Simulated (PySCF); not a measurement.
# MoBr4: ligand-field states

Aim: compute the ligand-field states of MoBr4.

Computed with PySCF 2.14.0 and routines of our own; the level stands in each step. Atoms count from 0.

### Step 1. The starting structure

5 atoms, charge 0, states of the metal's open shell are computed; geometry from: model geometry, bond lengths from ionic radii.

### Step 2. Ligand-field states: state-averaged CASSCF

Job settings and geometry (Å):

```
{"job": {"kind": "lf", "basis": {"metal": "x2c-TZVPall", "ligand": "x2c-SVPall"}, "nevpt": true}, "charge": 0, "metal": "Mo", "open_shell": "d2"}
Mo     0.000000     0.000000     0.000000
Br     1.379867     1.379867     1.379867
Br    -1.379867    -1.379867     1.379867
Br    -1.379867     1.379867    -1.379867
Br     1.379867    -1.379867    -1.379867
```

With the program's defaults for keys left out, this is: state-averaged CASSCF of the metal d shell, SC-NEVPT2 on the averaged canonical orbitals, state-interaction spin-orbit coupling.

Command:

```sh
OMP_NUM_THREADS=1 python lf_run.py task.json out
```

The driver reads the jobs from task.json and runs them one after another.

Log:

```text
basis functions 191, electrons 182, active (2e, 5o)
stage 1: DIIS on the effective Fock matrix, level shift 0.30
cycle   1  E = -14460.9429830469  dE = -1.446e+04  max|g| = 8.997e-01
cycle   2  E = -14460.1513721239  dE =  7.916e-01  max|g| = 8.262e-01
cycle   3  E = -14461.3826124262  dE = -1.231e+00  max|g| = 7.023e-01
cycle   4  E = -14462.0834884140  dE = -7.009e-01  max|g| = 4.696e-01
cycle   5  E = -14462.1838689396  dE = -1.004e-01  max|g| = 3.290e-01
cycle   6  E = -14462.2758997416  dE = -9.203e-02  max|g| = 7.810e-02
cycle   7  E = -14462.2858680037  dE = -9.968e-03  max|g| = 2.595e-02
cycle   8  E = -14462.2882578019  dE = -2.390e-03  max|g| = 2.480e-02
cycle   9  E = -14462.2892631525  dE = -1.005e-03  max|g| = 8.498e-03
cycle  10  E = -14462.2893961527  dE = -1.330e-04  max|g| = 6.123e-03
cycle  11  E = -14462.2894393590  dE = -4.321e-05  max|g| = 3.287e-03
...
cycle  33  E = -14462.2894558945  dE = -1.130e-09  max|g| = 5.438e-05
cycle  34  E = -14462.2894558953  dE = -8.258e-10  max|g| = 4.336e-05
cycle  35  E = -14462.2894558959  dE = -6.094e-10  max|g| = 4.327e-05
cycle  36  E = -14462.2894558964  dE = -4.566e-10  max|g| = 3.826e-05
cycle  37  E = -14462.2894558967  dE = -3.329e-10  max|g| = 2.695e-05
cycle  38  E = -14462.2894558969  dE = -2.365e-10  max|g| = 2.355e-05
cycle  39  E = -14462.2894558971  dE = -1.764e-10  max|g| = 2.088e-05
cycle  40  E = -14462.2894558972  dE = -1.237e-10  max|g| = 1.923e-05
stage 2: quasi-Newton rotations from the point of smallest gradient
cycle  42  E = -14462.2894558970  dE =  2.201e-10  max|g| = 2.392e-05
cycle  43  E = -14462.2894558976  dE = -5.730e-10  max|g| = 1.992e-06
converged average energy = -14462.2894558976

 mult deg   label        CASSCF/cm-1   NEVPT2/cm-1
   3   1   3A2                 0.0           0.0
   1   2   1E               9104.0        7587.2
   3   3   3T2              9889.0       11048.2
   1   1   1A1             15897.5       13364.7
   3   3   3T1             14494.8       14772.8
   1   3   1T2             18592.7       18078.4
   1   3   1T1             20096.3       19069.6
   3   3   3T1             23002.8       22928.3
   1   2   1E              27384.4       27055.8
   1   3   1T2             29728.1       28731.5
   1   1   1A1             41770.8       36746.0

spin-orbit levels / cm-1
      0.00  x3  3A2 0.99
   7464.89  x2  1E 0.96 3T2 0.03
  11065.14  x3  3T2 1.00
  11146.33  x2  3T2 0.96 1E 0.03
  11146.87  x3  3T2 0.99
  11169.32  x1  3T2 1.00
  13263.42  x1  1A1 0.92 3T1 0.07
  14593.93  x3  3T1 0.99
  14669.95  x2  3T1 0.99
  15054.07  x3  3T1 1.00
  15371.99  x1  3T1 0.92 1A1 0.08
  18119.92  x3  1T2 0.98
  19105.41  x3  1T1 0.99
  22526.04  x1  3T1 1.00
  22807.14  x3  3T1 0.99
  23263.30  x2  3T1 0.99
  23317.72  x3  3T1 0.99
  27181.82  x2  1E 0.99
  28835.96  x3  1T2 1.00
  36863.20  x1  1A1 1.00
```

Run time: 47 s. Hardware: 1 thread of Arm Neoverse V2, shared host; peak memory 0.6 GiB.

Warnings kept with the result: strongly covalent, metal-shell active space is small for this complex.

Key values:

```csv
quantity,value
spin-orbit constant ζ,405 cm⁻¹
```

Powder susceptibility:

```csv
T (K),χT (cm³ K/mol),μ(eff)
2,0.876,2.65
5,0.876,2.65
10,0.877,2.65
20,0.878,2.65
30,0.878,2.65
50,0.880,2.65
75,0.882,2.66
100,0.884,2.66
150,0.888,2.67
200,0.892,2.67
250,0.896,2.68
300,0.900,2.68
```

### Step 3. Ligand-field states: state-averaged CASSCF (bond length × 0.92)

Job settings and geometry (Å):

```
{"job": {"kind": "lf", "basis": {"metal": "x2c-TZVPall", "ligand": "x2c-SVPall"}, "nevpt": true, "reuse": true}, "charge": 0, "metal": "Mo", "open_shell": "d2"}
Mo     0.000000     0.000000     0.000000
Br     1.269478     1.269478     1.269478
Br    -1.269478    -1.269478     1.269478
Br    -1.269478     1.269478    -1.269478
Br     1.269478    -1.269478    -1.269478
```

With the program's defaults for keys left out, this is: state-averaged CASSCF of the metal d shell, SC-NEVPT2 on the averaged canonical orbitals, state-interaction spin-orbit coupling.

Log:

```text
basis functions 191, electrons 182, active (2e, 5o)
start from the orbitals of the previous structure
stage 1: DIIS on the effective Fock matrix, level shift 0.30
cycle   1  E = -14455.3477432527  dE = -1.446e+04  max|g| = 7.260e+00
cycle   2  E = -14461.7380075041  dE = -6.390e+00  max|g| = 6.452e-01
cycle   3  E = -14461.9187683252  dE = -1.808e-01  max|g| = 4.147e-01
cycle   4  E = -14462.1919417831  dE = -2.732e-01  max|g| = 1.037e-01
cycle   5  E = -14462.2053367629  dE = -1.339e-02  max|g| = 2.392e-02
cycle   6  E = -14462.2063826109  dE = -1.046e-03  max|g| = 1.395e-02
cycle   7  E = -14462.2067172787  dE = -3.347e-04  max|g| = 7.803e-03
cycle   8  E = -14462.2067759032  dE = -5.862e-05  max|g| = 4.576e-03
cycle   9  E = -14462.2067927078  dE = -1.680e-05  max|g| = 2.621e-03
cycle  10  E = -14462.2067976361  dE = -4.928e-06  max|g| = 1.400e-03
cycle  11  E = -14462.2067990696  dE = -1.433e-06  max|g| = 7.372e-04
cycle  12  E = -14462.2067994426  dE = -3.730e-07  max|g| = 3.820e-04
cycle  13  E = -14462.2067995221  dE = -7.950e-08  max|g| = 1.931e-04
cycle  14  E = -14462.2067995416  dE = -1.955e-08  max|g| = 9.653e-05
cycle  15  E = -14462.2067995468  dE = -5.206e-09  max|g| = 4.779e-05
cycle  16  E = -14462.2067995480  dE = -1.191e-09  max|g| = 2.380e-05
cycle  17  E = -14462.2067995483  dE = -2.892e-10  max|g| = 1.177e-05
cycle  18  E = -14462.2067995484  dE = -8.185e-11  max|g| = 5.811e-06
converged average energy = -14462.2067995484

 mult deg   label        CASSCF/cm-1   NEVPT2/cm-1
   3   1   3A2                 0.0           0.0
   1   2   1E               8048.7        6706.5
   1   1   1A1             14485.0       11935.2
   3   3   3T2             12159.5       12958.9
   3   3   3T1             16633.5       16203.6
   1   3   1T2             20414.7       19343.8
   1   3   1T1             21002.7       19716.2
   3   3   3T1             27064.3       26558.9
   1   2   1E              30782.3       29725.3
   1   3   1T2             33593.5       31659.4
   1   1   1A1             43321.1       38139.4

spin-orbit levels / cm-1
      0.00  x3  3A2 1.00
   6658.04  x2  1E 0.99
  11907.68  x1  1A1 0.99
  12889.89  x3  3T2 1.00
  12919.87  x2  3T2 0.99
  13098.64  x3  3T2 0.99
  13190.68  x1  3T2 1.00
  16003.81  x3  3T1 0.99
  16072.63  x2  3T1 0.99
  16449.20  x3  3T1 1.00
  16668.08  x1  3T1 0.98
  19406.15  x3  1T2 0.99
  19752.58  x3  1T1 1.00
  26027.98  x1  3T1 1.00
  26348.61  x3  3T1 1.00
  26882.46  x2  3T1 0.98
  26933.10  x3  3T1 0.99
  29854.66  x2  1E 0.98
  31749.08  x3  1T2 1.00
  38236.00  x1  1A1 1.00
```

It took 23 s on 1 thread of Arm Neoverse V2, shared host; peak memory 0.61 GiB.

Warnings kept with the result: strongly covalent, metal-shell active space is small for this complex.

In short:

```csv
quantity,value
spin-orbit constant ζ,310 cm⁻¹
```

Powder susceptibility:

```csv
T (K),χT (cm³ K/mol),μ(eff)
2,0.921,2.71
20,0.922,2.71
100,0.925,2.72
300,0.935,2.73
```

### Step 4. Ligand-field states: state-averaged CASSCF (bond length × 0.96)

Job settings and geometry (Å):

```
{"job": {"kind": "lf", "basis": {"metal": "x2c-TZVPall", "ligand": "x2c-SVPall"}, "nevpt": true, "reuse": true}, "charge": 0, "metal": "Mo", "open_shell": "d2"}
Mo     0.000000     0.000000     0.000000
Br     1.324672     1.324672     1.324673
Br    -1.324672    -1.324672     1.324673
Br    -1.324672     1.324672    -1.324673
Br     1.324672    -1.324672    -1.324673
```

Level: state-averaged CASSCF of the metal d shell, SC-NEVPT2 on the averaged canonical orbitals, state-interaction spin-orbit coupling.

Log:

```text
basis functions 191, electrons 182, active (2e, 5o)
start from the orbitals of the previous structure
stage 1: DIIS on the effective Fock matrix, level shift 0.30
cycle   1  E = -14459.8473009386  dE = -1.446e+04  max|g| = 5.054e+00
cycle   2  E = -14462.1887094909  dE = -2.341e+00  max|g| = 3.731e-01
cycle   3  E = -14462.2587764640  dE = -7.007e-02  max|g| = 6.350e-02
cycle   4  E = -14462.2651171257  dE = -6.341e-03  max|g| = 1.873e-02
cycle   5  E = -14462.2658951920  dE = -7.781e-04  max|g| = 1.290e-02
cycle   6  E = -14462.2660469546  dE = -1.518e-04  max|g| = 6.895e-03
cycle   7  E = -14462.2661147904  dE = -6.784e-05  max|g| = 4.466e-03
cycle   8  E = -14462.2661311928  dE = -1.640e-05  max|g| = 2.558e-03
cycle   9  E = -14462.2661368428  dE = -5.650e-06  max|g| = 1.463e-03
cycle  10  E = -14462.2661383856  dE = -1.543e-06  max|g| = 7.830e-04
cycle  11  E = -14462.2661387600  dE = -3.744e-07  max|g| = 4.192e-04
cycle  12  E = -14462.2661388568  dE = -9.677e-08  max|g| = 2.165e-04
cycle  13  E = -14462.2661388832  dE = -2.642e-08  max|g| = 1.109e-04
cycle  14  E = -14462.2661388899  dE = -6.694e-09  max|g| = 5.591e-05
cycle  15  E = -14462.2661388921  dE = -2.183e-09  max|g| = 2.781e-05
cycle  16  E = -14462.2661388929  dE = -7.931e-10  max|g| = 1.665e-05
cycle  17  E = -14462.2661388931  dE = -2.801e-10  max|g| = 1.072e-05
cycle  18  E = -14462.2661388932  dE = -9.459e-11  max|g| = 6.516e-06
converged average energy = -14462.2661388932

 mult deg   label        CASSCF/cm-1   NEVPT2/cm-1
   3   1   3A2                 0.0           0.0
   1   2   1E               8621.8        7151.1
   3   3   3T2             10963.7       11895.9
   1   1   1A1             15284.5       12688.7
   3   3   3T1             15557.3       15391.5
   1   3   1T2             19457.2       18622.7
   1   3   1T1             20549.7       19335.3
   3   3   3T1             24854.0       24555.2
   1   2   1E              28981.1       28247.9
   1   3   1T2             31544.4       30045.2
   1   1   1A1             42504.7       37340.9

spin-orbit levels / cm-1
      0.00  x3  3A2 1.00
   7073.44  x2  1E 0.98
  11875.82  x3  3T2 1.00
  11926.28  x1  3T2 0.98
  11926.29  x1  3T2 0.98
  12015.18  x3  3T2 0.99
  12067.19  x1  3T2 1.00
  12637.28  x1  1A1 0.97 3T1 0.03
  15206.18  x2  3T1 0.99
  15206.19  x1  3T1 0.99
  15273.07  x1  3T1 0.99
  15273.08  x1  3T1 0.99
  15649.76  x2  3T1 1.00
  15649.77  x1  3T1 1.00
  15900.27  x1  3T1 0.97 1A1 0.03
  18674.65  x1  1T2 0.99
  18674.67  x2  1T2 0.99
  19369.83  x1  1T1 0.99
  19369.86  x2  1T1 0.99
  24108.72  x1  3T1 1.00
  24396.73  x1  3T1 0.99
  24396.74  x2  3T1 0.99
  24883.62  x1  3T1 0.98
  24883.64  x1  3T1 0.98
  24931.00  x3  3T1 0.99
  28370.74  x1  1E 0.99
  28370.77  x1  1E 0.99
  30140.35  x2  1T2 1.00
  30140.37  x1  1T2 1.00
  37444.40  x1  1A1 1.00
```

Run time: 22 s. Hardware: 1 thread of Arm Neoverse V2, shared host; peak memory 0.61 GiB.

Warnings kept with the result: strongly covalent, metal-shell active space is small for this complex.

From this job:

```csv
quantity,value
spin-orbit constant ζ,362 cm⁻¹
```

Powder susceptibility:

```csv
T (K),χT (cm³ K/mol),μ(eff)
2,0.898,2.68
20,0.899,2.68
100,0.904,2.69
300,0.917,2.71
```

### Step 5. Ligand-field states: state-averaged CASSCF (bond length × 1.04)

Job settings and geometry (Å):

```
{"job": {"kind": "lf", "basis": {"metal": "x2c-TZVPall", "ligand": "x2c-SVPall"}, "nevpt": true, "reuse": true}, "charge": 0, "metal": "Mo", "open_shell": "d2"}
Mo     0.000000     0.000000     0.000000
Br     1.435062     1.435062     1.435062
Br    -1.435062    -1.435062     1.435062
Br    -1.435062     1.435062    -1.435062
Br     1.435062    -1.435062    -1.435062
```

Level: state-averaged CASSCF of the metal d shell, SC-NEVPT2 on the averaged canonical orbitals, state-interaction spin-orbit coupling.

Log:

```text
basis functions 191, electrons 182, active (2e, 5o)
start from the orbitals of the previous structure
stage 1: DIIS on the effective Fock matrix, level shift 0.30
cycle   1  E = -14457.9154291173  dE = -1.446e+04  max|g| = 5.762e+00
cycle   2  E = -14462.1273370600  dE = -4.212e+00  max|g| = 4.756e-01
cycle   3  E = -14462.2690210681  dE = -1.417e-01  max|g| = 8.957e-02
cycle   4  E = -14462.2802829496  dE = -1.126e-02  max|g| = 6.530e-02
cycle   5  E = -14462.2863813254  dE = -6.098e-03  max|g| = 2.608e-02
cycle   6  E = -14462.2869686904  dE = -5.874e-04  max|g| = 1.585e-02
cycle   7  E = -14462.2873396713  dE = -3.710e-04  max|g| = 1.089e-02
cycle   8  E = -14462.2874278943  dE = -8.822e-05  max|g| = 6.798e-03
cycle   9  E = -14462.2874582302  dE = -3.034e-05  max|g| = 3.709e-03
cycle  10  E = -14462.2874667128  dE = -8.483e-06  max|g| = 1.899e-03
...
cycle  28  E = -14462.2874704472  dE = -1.619e-10  max|g| = 4.196e-05
cycle  29  E = -14462.2874704473  dE = -1.055e-10  max|g| = 3.948e-05
cycle  30  E = -14462.2874704474  dE = -8.913e-11  max|g| = 3.949e-05
cycle  31  E = -14462.2874704476  dE = -1.419e-10  max|g| = 3.700e-05
cycle  32  E = -14462.2874704477  dE = -1.164e-10  max|g| = 3.412e-05
cycle  33  E = -14462.2874704478  dE = -9.095e-11  max|g| = 3.400e-05
cycle  34  E = -14462.2874704479  dE = -1.455e-10  max|g| = 3.243e-05
cycle  35  E = -14462.2874704487  dE = -7.658e-10  max|g| = 2.295e-05
cycle  36  E = -14462.2874704490  dE = -3.201e-10  max|g| = 1.633e-05
cycle  37  E = -14462.2874704492  dE = -1.346e-10  max|g| = 1.300e-05
cycle  38  E = -14462.2874704492  dE = -7.458e-11  max|g| = 9.158e-06
converged average energy = -14462.2874704492

 mult deg   label        CASSCF/cm-1   NEVPT2/cm-1
   3   1   3A2                 0.0           0.0
   1   2   1E               9509.1        7985.2
   3   3   3T2              8949.6       10399.9
   1   1   1A1             16366.3       13960.3
   3   3   3T1             13484.7       14299.3
   1   3   1T2             17822.9       17672.0
   1   3   1T1             19654.9       18892.4
   3   3   3T1             21487.5       21650.9
   1   2   1E              25983.4       26086.6
   1   3   1T2             28154.9       27671.5
   1   1   1A1             41108.7       36265.9

spin-orbit levels / cm-1
      0.00  x3  3A2 0.99
   7795.77  x2  1E 0.92 3T2 0.06
  10444.90  x3  3T2 1.00
  10480.06  x3  3T2 0.99
  10480.80  x1  3T2 1.00
  10576.75  x2  3T2 0.92 1E 0.07
  13740.35  x1  1A1 0.78 3T1 0.21
  14120.71  x3  3T1 0.99
  14211.41  x2  3T1 0.98
  14608.84  x3  3T1 1.00
  15069.08  x1  3T1 0.78 1A1 0.21
  17700.33  x1  1T2 0.97
  17700.35  x1  1T2 0.97
  17700.37  x1  1T2 0.97
  18928.23  x3  1T1 0.98
  21264.45  x1  3T1 1.00
  21556.86  x1  3T1 0.98
  21556.88  x1  3T1 0.98
  21556.91  x1  3T1 0.98
  21995.60  x2  3T1 0.99
  22064.62  x1  3T1 0.98
  22064.65  x1  3T1 0.98
  22064.67  x1  3T1 0.98
  26219.54  x2  1E 0.99
  27785.96  x1  1T2 1.00
  27785.99  x1  1T2 1.00
  27786.04  x1  1T2 1.00
  36398.87  x1  1A1 1.00
```

It took 37 s on 1 thread of Arm Neoverse V2, shared host; peak memory 0.61 GiB.

Warnings kept with the result: strongly covalent, metal-shell active space is small for this complex.

In short:

```csv
quantity,value
spin-orbit constant ζ,439 cm⁻¹
```

Powder susceptibility:

```csv
T (K),χT (cm³ K/mol),μ(eff)
2,0.856,2.62
20,0.858,2.62
100,0.866,2.63
300,0.884,2.66
```

### Step 6. Ligand-field states: state-averaged CASSCF (bond length × 1.08)

Job settings and geometry (Å):

```
{"job": {"kind": "lf", "basis": {"metal": "x2c-TZVPall", "ligand": "x2c-SVPall"}, "nevpt": true, "reuse": true}, "charge": 0, "metal": "Mo", "open_shell": "d2"}
Mo     0.000000     0.000000     0.000000
Br     1.490256     1.490256     1.490257
Br    -1.490256    -1.490256     1.490257
Br    -1.490256     1.490256    -1.490257
Br     1.490256    -1.490256    -1.490257
```

Level: state-averaged CASSCF of the metal d shell, SC-NEVPT2 on the averaged canonical orbitals, state-interaction spin-orbit coupling.

Log:

```text
basis functions 191, electrons 182, active (2e, 5o)
start from the orbitals of the previous structure
stage 1: DIIS on the effective Fock matrix, level shift 0.30
cycle   1  E = -14461.5927153843  dE = -1.446e+04  max|g| = 1.931e+00
cycle   2  E = -14462.2409146767  dE = -6.482e-01  max|g| = 1.733e-01
cycle   3  E = -14462.2600501196  dE = -1.914e-02  max|g| = 6.567e-02
cycle   4  E = -14462.2579392434  dE =  2.111e-03  max|g| = 8.174e-02
cycle   5  E = -14462.2619514381  dE = -4.012e-03  max|g| = 6.327e-02
cycle   6  E = -14462.2660347747  dE = -4.083e-03  max|g| = 3.960e-02
cycle   7  E = -14462.2673397245  dE = -1.305e-03  max|g| = 2.193e-02
cycle   8  E = -14462.2676016157  dE = -2.619e-04  max|g| = 1.800e-02
cycle   9  E = -14462.2677292359  dE = -1.276e-04  max|g| = 1.480e-02
cycle  10  E = -14462.2678222582  dE = -9.302e-05  max|g| = 1.178e-02
cycle  11  E = -14462.2678751709  dE = -5.291e-05  max|g| = 9.896e-03
cycle  12  E = -14462.2678941687  dE = -1.900e-05  max|g| = 9.273e-03
cycle  13  E = -14462.2679040693  dE = -9.901e-06  max|g| = 8.906e-03
cycle  14  E = -14462.2679131958  dE = -9.126e-06  max|g| = 8.481e-03
cycle  15  E = -14462.2679341892  dE = -2.099e-05  max|g| = 5.863e-03
cycle  16  E = -14462.2679494971  dE = -1.531e-05  max|g| = 5.205e-03
cycle  17  E = -14462.2679522003  dE = -2.703e-06  max|g| = 4.974e-03
cycle  18  E = -14462.2679498707  dE =  2.330e-06  max|g| = 5.304e-03
cycle  19  E = -14462.2679451624  dE =  4.708e-06  max|g| = 5.825e-03
cycle  20  E = -14462.2679380384  dE =  7.124e-06  max|g| = 5.573e-03
cycle  21  E = -14462.2679308504  dE =  7.188e-06  max|g| = 5.999e-03
cycle  22  E = -14462.2679244719  dE =  6.379e-06  max|g| = 6.292e-03
cycle  23  E = -14462.2679165535  dE =  7.918e-06  max|g| = 6.635e-03
cycle  24  E = -14462.2679067671  dE =  9.786e-06  max|g| = 8.192e-03
cycle  25  E = -14462.2678950145  dE =  1.175e-05  max|g| = 8.956e-03
cycle  26  E = -14462.2678785697  dE =  1.644e-05  max|g| = 9.369e-03
stage 2: quasi-Newton rotations from the point of smallest gradient
cycle  29  E = -14462.2679791515  dE = -2.695e-05  max|g| = 2.425e-03
cycle  30  E = -14462.2679857132  dE = -6.562e-06  max|g| = 5.347e-04
cycle  31  E = -14462.2679868528  dE = -1.140e-06  max|g| = 2.977e-04
cycle  32  E = -14462.2679870588  dE = -2.060e-07  max|g| = 9.637e-05
cycle  33  E = -14462.2679870868  dE = -2.803e-08  max|g| = 2.891e-05
cycle  34  E = -14462.2679870894  dE = -2.607e-09  max|g| = 9.463e-06
converged average energy = -14462.2679870894

 mult deg   label        CASSCF/cm-1   NEVPT2/cm-1
   3   1   3A2                 0.0           0.0
   1   2   1E               9854.3        8342.7
   3   3   3T2              8147.5        9962.6
   3   3   3T1             12564.1       13986.2
   1   1   1A1             16735.8       14496.1
   1   3   1T2             17146.0       17412.1
   1   3   1T1             19235.4       18812.1
   3   3   3T1             20267.3       20730.1
   1   2   1E              24770.5       25345.4
   1   3   1T2             26824.2       26880.9
   1   1   1A1             40516.7       35883.0

spin-orbit levels / cm-1
      0.00  x3  3A2 0.99
   8060.51  x2  1E 0.86 3T2 0.12
  10011.46  x1  3T2 1.00
  10026.43  x3  3T2 0.98
  10028.45  x3  3T2 0.99
  10236.46  x2  3T2 0.86 1E 0.13
  13804.13  x3  3T1 0.99
  13910.70  x2  3T1 0.97
  14008.53  x1  3T1 0.52 1A1 0.48
  14323.96  x3  3T1 0.99
  15076.61  x1  1A1 0.52 3T1 0.48
  17423.80  x3  1T2 0.96
  18842.69  x1  1T1 0.96 3T1 0.04
  18842.71  x2  1T1 0.96 3T1 0.04
  20342.77  x1  3T1 0.99
  20659.07  x3  3T1 0.96 1T1 0.03
  21085.75  x2  3T1 0.99
  21174.36  x3  3T1 0.97
  25485.65  x1  1E 0.99
  25485.67  x1  1E 0.99
  27004.10  x2  1T2 1.00
  27004.12  x1  1T2 1.00
  36030.62  x1  1A1 1.00
```

Run time: 34 s. Hardware: 1 thread of Arm Neoverse V2, shared host; peak memory 0.61 GiB.

Warnings kept with the result: strongly covalent, metal-shell active space is small for this complex.

From this job:

```csv
quantity,value
spin-orbit constant ζ,466 cm⁻¹
```

Powder susceptibility:

```csv
T (K),χT (cm³ K/mol),μ(eff)
2,0.840,2.59
20,0.842,2.60
100,0.851,2.61
300,0.872,2.64
```

### Step 7. Ligand field across the series

From the NEVPT2 states (cm⁻¹; the spread is that of the fitted one-electron ligand-field levels):

```csv
step,setting,ground state,next state,orbital spread,Racah B,ζ,"μ(eff), 300 K"
2,as given,3A2,1E at 7587,9778,486,405,2.68
3,bond length × 0.92,3A2,1E at 6706,12126,408,310,2.73
4,bond length × 0.96,3A2,1E at 7151,10864,451,362,2.71
5,bond length × 1.04,3A2,1E at 7985,8889,510,439,2.66
6,bond length × 1.08,3A2,1E at 8343,8215,525,466,2.64
```

### Step 8. Results

| quantity | value |
| --- | --- |
| spin-orbit constant ζ (step 2, state-averaged CASSCF) | 405 cm⁻¹ |
| ground multiplicity, μ(eff) at 300 K (step 2, 4 donors at 2.39 Å) | 3, 2.68 μB |
| ground multiplicity, μ(eff) at 300 K (step 3, 4 donors at 2.20 Å) | 3, 2.73 μB |
| ground multiplicity, μ(eff) at 300 K (step 4, 4 donors at 2.29 Å) | 3, 2.71 μB |
| ground multiplicity, μ(eff) at 300 K (step 5, 4 donors at 2.49 Å) | 3, 2.66 μB |
| ground multiplicity, μ(eff) at 300 K (step 6, 4 donors at 2.58 Å) | 3, 2.64 μB |

What this shows: In step 2 ζ is 46 % of the free ion's 885 cm⁻¹: an effective value, diluted by mixing with the ligands. In step 2, χT goes from 0.88 at 2 K to 0.90 cm³ K/mol at 300 K: nearly flat, so one level governs the whole range. The spread of the ligand-field levels runs from 8215 cm⁻¹ (bond length × 1.08) to 12126 cm⁻¹ (bond length × 0.92); μ(eff) at 300 K: 2.64 to 2.73 μB. The bonding is strongly covalent, and an active space of the metal's shell alone is small for it, so these values are rough.
